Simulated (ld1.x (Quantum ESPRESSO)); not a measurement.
# Sc: generating and testing a PAW potential

Task: generate the file, and judge it by its errors in other configurations, its logarithmic derivatives, its ghosts and its cutoff.

Program: ld1.x (Quantum ESPRESSO) 7.5. Reference atom: PBEsol, scalar-relativistic, spherical and spin-unpolarised. All values are calculated.

## Step 1: Starting point

Typed settings, in words:

```json
{
 "element": "scandium (Sc, Z = 21)",
 "type": "PAW",
 "frozen core": "[Ne]",
 "valence charge": "11",
 "reference configuration": "3s2 3p6 3d1 4s2 4p0",
 "partial waves": "3s (bound): rcut 1.50, rcutus 1.70 bohr; 4s (bound): rcut 1.50, rcutus 1.70 bohr; 3p (bound): rcut 1.90, rcutus 2.10 bohr; 4p (bound, empty): rcut 1.90, rcutus 2.10 bohr; 3d (bound): rcut 1.95, rcutus 2.15 bohr; 3d channel at 3.9 Ry: rcut 1.95, rcutus 2.15 bohr; 4f channel at 0.25 Ry: rcut 1.55, rcutus 1.65 bohr; 4f channel at 1.55 Ry: rcut 1.55, rcutus 1.65 bohr",
 "local potential": "all-electron potential smoothed inside 1.65 bohr (lloc = -1)",
 "core correction": "a·sin(br)/r model core inside 1.45 bohr",
 "augmentation charge": "GAUSS, radius 1.65 bohr"
}
```

## Step 2: Generation

The input, Sc.in:

```
 &input
   title='Sc', zed=21., rel=1, dft='PBESOL', iswitch=3,
   config='[Ar] 3d1 4s2 4p0 4f-2',
   nld=4, rlderiv=2.35, eminld=-6.0, emaxld=5.0, deld=0.02
 /
 &inputp
   pseudotype=3, lpaw=.true., tm=.true., lloc=-1, rcloc=1.65,
   nlcc=.true., rcore=1.45,
   which_augfun='GAUSS', rmatch_augfun=1.65,
   file_pseudopw='Sc.UPF', file_wfcaegen='ae.wfc', file_wfcncgen='nc.wfc', file_beta='beta', file_chi='chi', file_wfcusgen='us.wfc'
 /
8
3S  1  0   2.00   0.00  1.50  1.70  0.0
4S  2  0   2.00   0.00  1.50  1.70  0.0
3P  2  1   6.00   0.00  1.90  2.10  0.0
4P  3  1   0.00   0.00  1.90  2.10  0.0
3D  3  2   1.00   0.00  1.95  2.15  0.0
3D  3  2   0.00   3.90  1.95  2.15  0.0
4F  4  3  -2.00   0.25  1.55  1.65  0.0
4F  4  3  -2.00   1.55  1.55  1.65  0.0
 &test
   configts(1)='3s2 3p6 3d1 4s2 4p0'
 /
```

Command:

```
$ ld1.x < Sc.in > Sc.out
```

What the program wrote to Sc.out (without the banner and most projector matrices):

```text
     Program LD1 v.7.5
     --------------------------- All-electron run ----------------------------

     Sc
     scalar relativistic calculation

     atomic number is 21.00
     dft =PBESOL   lsd =0 sic =0 latt =0  beta=0.20 tr2=1.0E-14
     Exchange-correlation= PBESOL
                           (   1   4  10   8   0   0   0)
     mesh =1173 r(mesh) = 100.03074 a.u. xmin = -7.00 dx = 0.01250
     1 Ry =  13.60569312 eV, c = 137.03599908

     n l     nl                  e(Ry)          e(Ha)          e(eV)
     1 0     1S 1( 2.00)      -322.7766      -161.3883     -4391.5994
     2 0     2S 1( 2.00)       -34.8140       -17.4070      -473.6682
     2 1     2P 1( 6.00)       -28.5141       -14.2570      -387.9538
     3 0     3S 1( 2.00)        -4.0333        -2.0167       -54.8761
     3 1     3P 1( 6.00)        -2.4658        -1.2329       -33.5484
     3 2     3D 1( 1.00)        -0.2386        -0.1193        -3.2462
     4 0     4S 1( 2.00)        -0.3078        -0.1539        -4.1880
     4 1     4P 1( 0.00)        -0.1066        -0.0533        -1.4505

     final scf error:  4.7E-15 reached in  30 iterations

     Etot =   -1526.292070 Ry,    -763.146035 Ha,  -20766.261521 eV

     Ekin =    1537.665651 Ry,     768.832826 Ha,   20921.006979 eV
     Encl =   -3627.711114 Ry,   -1813.855557 Ha,  -49357.524158 eV
     Eh   =     639.631808 Ry,     319.815904 Ha,    8702.634097 eV
     Exc  =     -75.878416 Ry,     -37.939208 Ha,   -1032.378439 eV

     normalization and overlap integrals

     s(1S/1S) =  1.000000  <r> =   0.0731  <r2> =    0.0072  r(max) =   0.0476
     s(2S/2S) =  1.000000  <r> =   0.3439  <r2> =    0.1400  r(max) =   0.2845
     s(2P/2P) =  1.000000  <r> =   0.3079  <r2> =    0.1171  r(max) =   0.2329
     s(3S/3S) =  1.000000  <r> =   1.0758  <r2> =    1.3358  r(max) =   0.9213
     s(3P/3P) =  1.000000  <r> =   1.1694  <r2> =    1.6135  r(max) =   0.9685
     s(3D/3D) =  1.000000  <r> =   1.8674  <r2> =    4.8053  r(max) =   1.0974
     s(4S/4S) =  1.000000  <r> =   3.7092  <r2> =   15.8151  r(max) =   3.0971
     s(4P/4P) =  1.000000  <r> =   5.0162  <r2> =   29.5030  r(max) =   4.0268

     ------------------------ End of All-electron run ------------------------

     --------------------- Generating PAW atomic setup --------------------

      Generating local potential from pseudized AE potential:
      Matching radius rcloc =   1.6500

      Local pseudo, rcloc= 1.658 Estimated cut-off energy=     8.99 Ry

      Computing core charge for nlcc:

       r > 1.46 : true rho core
       r < 1.46 : rho core = a sin(br)/r    a=   0.00  b=   2.01

      Integrated core pseudo-charge :   0.00
      Wfc-us  3S rcutus= 1.700  Estimated cut-off energy=    18.52 Ry
      Wfc-us  4S rcutus= 1.700  Estimated cut-off energy=    37.42 Ry
      Wfc-us  3P rcutus= 2.076  Estimated cut-off energy=    19.77 Ry
      Wfc-us  4P rcutus= 2.076  Estimated cut-off energy=    37.41 Ry
      Wfc-us  3D rcutus= 2.129  Estimated cut-off energy=    25.32 Ry
      Wfc-us  3D rcutus= 2.129  Estimated cut-off energy=    24.99 Ry
      Wfc-us  4F rcutus= 1.658  Estimated cut-off energy=    50.92 Ry
      Wfc-us  4F rcutus= 1.658  Estimated cut-off energy=    51.97 Ry

     Required augmentation: GAUSS   radius:    1.650000
     Message from routine us2paw:
     GAUSS augmentation functions are ususally harder than BESSEL; use BESSEL instead unless you have discontinuity in local potential

     Estimated PAW energy = -154.768372 Ryd

     The PAW screened D coefficients
     3.31137     1.54688     0.00000     0.00000     0.00000     0.00000
     0.00000     0.00000
     1.54688     0.53873     0.00000     0.00000     0.00000     0.00000
     0.00000     0.00000
     0.00000     0.00000    -1.35616     0.19631     0.00000     0.00000
     0.00000     0.00000
     0.00000     0.00000     0.19631    -0.07738     0.00000     0.00000
     0.00000     0.00000
     0.00000     0.00000     0.00000     0.00000    -0.50026     0.12859
     0.00000     0.00000
     0.00000     0.00000     0.00000     0.00000     0.12859     0.66214
     0.00000     0.00000
     0.00000     0.00000     0.00000     0.00000     0.00000     0.00000
    -0.05136    -0.05938
     0.00000     0.00000     0.00000     0.00000     0.00000     0.00000
    -0.05938    -0.06644

     The PAW descreened D coefficients (US)
     1.33945     0.26221     0.00000     0.00000     0.00000     0.00000
     0.00000     0.00000
     0.26221    -0.08489     0.00000     0.00000     0.00000     0.00000
     0.00000     0.00000
     0.00000     0.00000     2.47572    -0.61143     0.00000     0.00000
     0.00000     0.00000
     0.00000     0.00000    -0.61143    -0.97906     0.00000     0.00000
     0.00000     0.00000
     0.00000     0.00000     0.00000     0.00000     2.36642     2.25505
     0.00000     0.00000
     0.00000     0.00000     0.00000     0.00000     2.25505     1.53090
     0.00000     0.00000
     0.00000     0.00000     0.00000     0.00000     0.00000     0.00000
    -0.08621    -0.08750
     0.00000     0.00000     0.00000     0.00000     0.00000     0.00000
    -0.08750    -0.08638

     ------------------- End of pseudopotential generation -------------------

     [... the all-electron block is printed once more ...]


     Computing logarithmic derivative in   2.33789
     Computing logarithmic derivative in   2.33789
     Computing the partial wave expansion
     R is outside the sphere for l=    0 j= 0.00
     R is outside the sphere for l=    0 j= 0.00
     R is outside the sphere for l=    1 j= 0.00
     R is outside the sphere for l=    1 j= 0.00
     R is outside the sphere for l=    2 j= 0.00
     R is outside the sphere for l=    2 j= 0.00
     R is outside the sphere for l=    3 j= 0.00
     R is outside the sphere for l=    3 j= 0.00

     ---------------------- Testing the pseudopotential ----------------------

     Sc
     scalar relativistic calculation

     atomic number is 21.00   valence charge is 11.00
     dft = SLA  PW   PSX  PSC   lsd =0 sic =0 latt =0  beta=0.20 tr2=1.0E-14
     mesh =1173 r(mesh) = 100.03074 xmin = -7.00 dx = 0.01250

     n l     nl             e AE (Ry)        e PS (Ry)    De AE-PS (Ry)
     1 0     3S   1( 2.00)       -4.03332       -4.03328       -0.00004
     2 1     3P   1( 6.00)       -2.46576       -2.46572       -0.00004
     3 2     3D   1( 1.00)       -0.23859       -0.23857       -0.00002
     2 0     4S   1( 2.00)       -0.30781       -0.30781       -0.00000
     3 1     4P   1( 0.00)       -0.10661       -0.10660       -0.00000

     eps = 1.0E-14  iter = 23

     Etot =   -1526.292070 Ry,    -763.146035 Ha,  -20766.261521 eV
     Etotps =  -154.768362 Ry,     -77.384181 Ha,   -2105.730843 eV

     Ekin =     111.594589 Ry,      55.797294 Ha,    1518.321729 eV
     Encl =    -263.613177 Ry,    -131.806589 Ha,   -3586.639990 eV
     Ehrt =      73.128774 Ry,      36.564387 Ha,     994.967662 eV
     Ecxc =     -75.878548 Ry,     -37.939274 Ha,   -1032.380244 eV
     (Ecc =      -0.000255 Ry,      -0.000128 Ha,      -0.003475 eV)

     ---------------------- End of pseudopotential test ----------------------
```

Wall time 2.8 s (1 thread of Neoverse-V1, shared host). (Generation and the later configuration tests together.)

All-electron and pseudo partial waves u(r) = r·R(r), from the program's wave files:

| r (bohr) | 3s AE | 3s PS |
| --- | --- | --- |
| 0.108 | -0.0865 | 0.2521 |
| 0.215 | -0.5499 | 0.4890 |
| 0.322 | -0.3985 | 0.7010 |
| 0.430 | 0.0241 | 0.8801 |
| 0.538 | 0.4512 | 1.0168 |
| 0.645 | 0.7719 | 1.1066 |
| 0.752 | 0.9699 | 1.1506 |
| 0.860 | 1.0608 | 1.1515 |
| 0.968 | 1.0698 | 1.1145 |
| 1.075 | 1.0246 | 1.0480 |
| 1.182 | 0.9473 | 0.9608 |
| 1.290 | 0.8528 | 0.8607 |
| 1.398 | 0.7530 | 0.7570 |
| 1.505 | 0.6559 | 0.6573 |
| 1.612 | 0.5649 | 0.5650 |
| 1.720 | 0.4813 | 0.4813 |
| 1.828 | 0.4071 | 0.4071 |
| 1.935 | 0.3428 | 0.3428 |
| 2.042 | 0.2872 | 0.2872 |
| 2.150 | 0.2393 | 0.2393 |
| 2.258 | 0.1987 | 0.1987 |
| 2.365 | 0.1648 | 0.1648 |
| 2.472 | 0.1364 | 0.1364 |
| 2.580 | 0.1125 | 0.1125 |
| 2.688 | 0.0926 | 0.0926 |
| 2.795 | 0.0763 | 0.0763 |

## Step 3: Testing the new file in other configurations

The input, Sc.test.in:

```
 &input
   title='Sc', zed=21., rel=1, dft='PBESOL', iswitch=2,
   config='[Ar] 3d1 4s2 4p0 4f-2'
 /
 &test
   file_pseudo='Sc.UPF', nconf=8,
   configts(1)='3s2 3p6 3d1 4s2 4p0',
   configts(2)='3s2 3p6 3d1 4s1 4p0',
   configts(3)='3s2 3p6 3d1 4s0 4p0',
   configts(4)='3s2 3p6 3d0 4s0 4p0',
   configts(5)='3s2 3p5 3d1 4s2 4p0',
   configts(6)='3s2 3p6 3d0 4s2 4p0',
   configts(7)='3s2 3p6 3d1 4s1.5 4p0',
   configts(8)='3s2 3p6 3d1 4s0 4p1'
 /
```

Command:

```
$ ld1.x < Sc.test.in > Sc.test.out
```

Sc.test.out, the pseudopotential blocks, each with the warnings that came before it:

```text
     ---------------------- Testing the pseudopotential ----------------------

     Sc
     scalar relativistic calculation

     atomic number is 21.00   valence charge is 11.00
     dft =SLA  PW   PSX  PSC   lsd =0 sic =0 latt =0  beta=0.20 tr2=1.0E-14
     mesh =1173 r(mesh) = 100.03074 xmin = -7.00 dx = 0.01250

     n l     nl             e AE (Ry)        e PS (Ry)    De AE-PS (Ry)
     1 0     3S   1( 2.00)       -4.03332       -4.03328       -0.00004
     2 1     3P   1( 6.00)       -2.46576       -2.46572       -0.00004
     3 2     3D   1( 1.00)       -0.23859       -0.23857       -0.00002
     2 0     4S   1( 2.00)       -0.30781       -0.30781       -0.00000
     3 1     4P   1( 0.00)       -0.10661       -0.10660       -0.00000

     eps = 5.3E-15  iter = 12

     Etot =   -1526.292070 Ry,    -763.146035 Ha,  -20766.261521 eV
     Etotps =  -154.768363 Ry,     -77.384181 Ha,   -2105.730850 eV

     Ekin =     111.594586 Ry,      55.797293 Ha,    1518.321688 eV
     Encl =    -263.613174 Ry,    -131.806587 Ha,   -3586.639955 eV
     Ehrt =      73.128774 Ry,      36.564387 Ha,     994.967661 eV
     Ecxc =     -75.878548 Ry,     -37.939274 Ha,   -1032.380243 eV
     (Ecc =      -0.000255 Ry,      -0.000128 Ha,      -0.003475 eV)

     ---------------------- End of pseudopotential test ----------------------

     ---------------------- Testing the pseudopotential ----------------------

     Sc
     [...]
     n l     nl             e AE (Ry)        e PS (Ry)    De AE-PS (Ry)
     1 0     3S   1( 2.00)       -4.54851       -4.54945        0.00094
     2 1     3P   1( 6.00)       -2.98067       -2.98199        0.00132
     3 2     3D   1( 1.00)       -0.73345       -0.73419        0.00074
     2 0     4S   1( 1.00)       -0.71446       -0.71429       -0.00016
     3 1     4P   1( 0.00)       -0.46304       -0.46454        0.00149

     eps = 5.8E-15  iter = 35

     Etot =   -1525.784699 Ry,    -762.892350 Ha,  -20759.358392 eV
     Etotps =  -154.261028 Ry,     -77.130514 Ha,   -2098.828204 eV
     dEtot_ae =       0.507371 Ry
     dEtot_ps =       0.507335 Ry,   Delta E=       0.000036 Ry

     [...]
     ---------------------- End of pseudopotential test ----------------------

     ---------------------- Testing the pseudopotential ----------------------

     Sc
     [...]
     n l     nl             e AE (Ry)        e PS (Ry)    De AE-PS (Ry)
     1 0     3S   1( 2.00)       -5.16039       -5.16225        0.00186
     2 1     3P   1( 6.00)       -3.59010       -3.59289        0.00279
     3 2     3D   1( 1.00)       -1.31185       -1.31353        0.00168
     2 0     4S   1( 0.00)       -1.14970       -1.14918       -0.00051
     3 1     4P   1( 0.00)       -0.84764       -0.86478        0.01714  !

     eps = 3.9E-15  iter = 10

     Etot =   -1524.854871 Ry,    -762.427435 Ha,  -20746.707427 eV
     Etotps =  -153.331465 Ry,     -76.665732 Ha,   -2086.180858 eV
     dEtot_ae =       1.437199 Ry
     dEtot_ps =       1.436898 Ry,   Delta E=       0.000301 Ry

     [...]
     ---------------------- End of pseudopotential test ----------------------

     Warning: n=3, l=1 expected 1 nodes, found 2
     ---------------------- Testing the pseudopotential ----------------------

     Sc
     [...]
     n l     nl             e AE (Ry)        e PS (Ry)    De AE-PS (Ry)
     1 0     3S   1( 2.00)       -6.33970       -6.34044        0.00074
     2 1     3P   1( 6.00)       -4.74147       -4.73856       -0.00290
     3 2     3D   1( 0.00)       -2.37088       -2.37029       -0.00059
     2 0     4S   1( 0.00)       -1.81434       -1.81614        0.00180
     3 1     4P   1( 0.00)       -1.43528       -1.76521        0.32993  !

     eps = 7.8E-15  iter = 37

     Etot =   -1523.030818 Ry,    -761.515409 Ha,  -20721.889923 eV
     Etotps =  -151.507896 Ry,     -75.753948 Ha,   -2061.369939 eV
     dEtot_ae =       3.261252 Ry
     dEtot_ps =       3.260467 Ry,   Delta E=       0.000785 Ry

     [...]
     ---------------------- End of pseudopotential test ----------------------

     ---------------------- Testing the pseudopotential ----------------------

     Sc
     [...]
     n l     nl             e AE (Ry)        e PS (Ry)    De AE-PS (Ry)
     1 0     3S   1( 2.00)       -5.06155       -5.05224       -0.00932  !
     2 1     3P   1( 5.00)       -3.46728       -3.45057       -0.01670  !
     3 2     3D   1( 1.00)       -1.12548       -1.11356       -0.01192  !
     2 0     4S   1( 2.00)       -0.84854       -0.85053        0.00199
     3 1     4P   1( 0.00)       -0.55657       -0.59741        0.04085  !

     eps = 9.6E-15  iter = 40

     Etot =   -1523.344695 Ry,    -761.672348 Ha,  -20726.160446 eV
     Etotps =  -151.829151 Ry,     -75.914576 Ha,   -2065.740838 eV
     dEtot_ae =       2.947375 Ry
     dEtot_ps =       2.939212 Ry,   Delta E=       0.008163 Ry

     [...]
     ---------------------- End of pseudopotential test ----------------------

     ---------------------- Testing the pseudopotential ----------------------

     Sc
     [...]
     n l     nl             e AE (Ry)        e PS (Ry)    De AE-PS (Ry)
     1 0     3S   1( 2.00)       -4.95205       -4.94405       -0.00801  !
     2 1     3P   1( 6.00)       -3.36337       -3.35052       -0.01285  !
     3 2     3D   1( 0.00)       -1.04415       -1.03580       -0.00835  !
     2 0     4S   1( 2.00)       -0.83149       -0.83250        0.00101
     3 1     4P   1( 0.00)       -0.54740       -0.57101        0.02361  !

     eps = 7.0E-15  iter = 33

     Etot =   -1525.674983 Ry,    -762.837492 Ha,  -20757.865627 eV
     Etotps =  -154.155353 Ry,     -77.077677 Ha,   -2097.390432 eV
     dEtot_ae =       0.617087 Ry
     dEtot_ps =       0.613009 Ry,   Delta E=       0.004077 Ry

     [...]
     ---------------------- End of pseudopotential test ----------------------

     ---------------------- Testing the pseudopotential ----------------------

     Sc
     [...]
     n l     nl             e AE (Ry)        e PS (Ry)    De AE-PS (Ry)
     1 0     3S   1( 2.00)       -4.27745       -4.27786        0.00042
     2 1     3P   1( 6.00)       -2.70994       -2.71053        0.00059
     3 2     3D   1( 1.00)       -0.47416       -0.47448        0.00032
     2 0     4S   1( 1.50)       -0.50553       -0.50547       -0.00006
     3 1     4P   1( 0.00)       -0.27831       -0.27857        0.00026

     eps = 2.4E-15  iter = 25

     Etot =   -1526.089339 Ry,    -763.044670 Ha,  -20763.503229 eV
     Etotps =  -154.565632 Ry,     -77.282816 Ha,   -2102.972556 eV
     dEtot_ae =       0.202731 Ry
     dEtot_ps =       0.202731 Ry,   Delta E=      -0.000000 Ry

     [...]
     ---------------------- End of pseudopotential test ----------------------

     ---------------------- Testing the pseudopotential ----------------------

     Sc
     [...]
     n l     nl             e AE (Ry)        e PS (Ry)    De AE-PS (Ry)
     1 0     3S   1( 2.00)       -4.63771       -4.61389       -0.02382  !
     2 1     3P   1( 6.00)       -3.06871       -3.04960       -0.01911  !
     3 2     3D   1( 1.00)       -0.80967       -0.79361       -0.01606  !
     2 0     4S   1( 0.00)       -0.75859       -0.75035       -0.00823  !
     3 1     4P   1( 1.00)       -0.50700       -0.50613       -0.00087

     eps = 9.3E-15  iter = 24

     Etot =   -1525.533173 Ry,    -762.766587 Ha,  -20755.936205 eV
     Etotps =  -154.013756 Ry,     -77.006878 Ha,   -2095.463908 eV
     dEtot_ae =       0.758897 Ry
     dEtot_ps =       0.754606 Ry,   Delta E=       0.004290 Ry

     [...]
     ---------------------- End of pseudopotential test ----------------------
```

Energies count from the reference configuration 3s2 3p6 3d1 4s2 4p0; the error is all-electron less pseudo. A star marks tests that logged a warning.

| valence configuration | charge | ΔE all-electron (eV) | error AE − PS (meV) |
| --- | --- | --- | --- |
| 3s2 3p6 3d1 4s1 4p0 | +1 | 6.903 | +0.5 |
| 3s2 3p6 3d1 4s0 4p0 | +2 | 19.554 | +4.1 |
| 3s2 3p6 3d0 4s0 4p0 * | +3 | 44.372 | +11 |
| 3s2 3p5 3d1 4s2 4p0 | +1 | 40.101 | +111 |
| 3s2 3p6 3d0 4s2 4p0 | +1 | 8.396 | +55 |
| 3s2 3p6 3d1 4s1.5 4p0 | +0.5 | 2.758 | 0.0 |
| 3s2 3p6 3d1 4s0 4p1 | +1 | 10.325 | +58 |

## Step 4: Does it scatter like the atom?

Taken from the files of the generation run. The phase is arctan(r·u′/u) with u = r·R, unwrapped, with energies in Ry. A pole is an energy at which the radial function vanishes at the test radius. The pseudo phase is shifted by a multiple of π to meet the all-electron one at the reference energy. Levels narrower than the energy grid can be missing from the poles. Left out: p, where the overlap operator is not positive , so their phases aren't trusted. The last column is the largest difference on the grid between −1 and +1 Ry.

| channel | radius (bohr) | reference (Ry) | poles AE | poles PS | window around the reference with phases within 0.05 rad (Ry) | largest difference near zero (rad) |
| --- | --- | --- | --- | --- | --- | --- |
| s | 2.34 | -0.31 | -3.92, 4.24 | -3.92, 4.31 | the whole range | 0.001 |
| d | 2.34 | -0.24 | 0.32 | 0.31 | the whole range | 0.004 |
| f | 2.34 | 0.25 | none | none | the whole range | 0.000 |

Phases (rad) along the scan:

| E (Ry) | d AE | d PS | f AE | f PS |
| --- | --- | --- | --- | --- |
| -6.00 | 1.396 | 1.395 | 1.413 | 1.413 |
| -5.48 | 1.387 | 1.387 | 1.407 | 1.407 |
| -4.96 | 1.378 | 1.377 | 1.401 | 1.401 |
| -4.44 | 1.367 | 1.366 | 1.393 | 1.393 |
| -3.92 | 1.353 | 1.352 | 1.385 | 1.385 |
| -3.40 | 1.336 | 1.335 | 1.375 | 1.375 |
| -2.88 | 1.313 | 1.312 | 1.364 | 1.364 |
| -2.36 | 1.283 | 1.281 | 1.351 | 1.351 |
| -1.84 | 1.236 | 1.234 | 1.335 | 1.335 |
| -1.32 | 1.150 | 1.147 | 1.316 | 1.316 |
| -0.80 | 0.910 | 0.907 | 1.290 | 1.290 |
| -0.28 | -0.614 | -0.614 | 1.257 | 1.257 |
| 0.24 | -1.529 | -1.532 | 1.210 | 1.210 |
| 0.76 | -1.723 | -1.727 | 1.139 | 1.139 |
| 1.28 | -1.852 | -1.858 | 1.019 | 1.019 |
| 1.80 | -2.012 | -2.021 | 0.778 | 0.778 |
| 2.32 | -2.325 | -2.341 | 0.205 | 0.205 |
| 2.84 | -3.115 | -3.135 | -0.665 | -0.665 |
| 3.36 | -3.993 | -3.996 | -1.136 | -1.136 |
| 3.88 | -4.344 | -4.344 | -1.341 | -1.341 |
| 4.40 | -4.498 | -4.499 | -1.452 | -1.452 |
| 4.92 | -4.584 | -4.586 | -1.524 | -1.524 |

## Step 5: Plane-wave convergence, by spherical Bessel functions

This step uses the generator's waves and projectors in a separate script. Basis: spherical Bessel functions vanishing at 20 bohr, q² up to the cutoff; potential fixed at the reference.

No cutoffs are read. The overlap operator is not positive in p (lowest eigenvalue -2.214), so the test is not defined there. The ghost test is not conclusive.

## Step 6: Summary of results

```
                                                quantity                              value
                                                 cutoffs                     not determined
                                            bound ghosts                     not determined
                            largest test error (AE − PS)  +111 meV, for 3s2 3p5 3d1 4s2 4p0
largest phase difference near zero energy, channels read                          0.004 rad
         lowest eigenvalue of the overlap (Bessel basis)                         -2.214 (p)
```

In words: The overlap operator is not positive definite in p, so a plane-wave run would break down once the basis is large enough. The worst unpolarised test, 3s2 3p5 3d1 4s2 4p0, is off by 111 meV on 40.1 eV; by total energies transferability rates as fair for so large an energy. No cutoffs are read. Ghosts could not be judged. Near zero energy the phases of the channels with partial waves that could be evaluated agree within 0.004 rad. These are tests on the free atom; a crystal test is still owed.
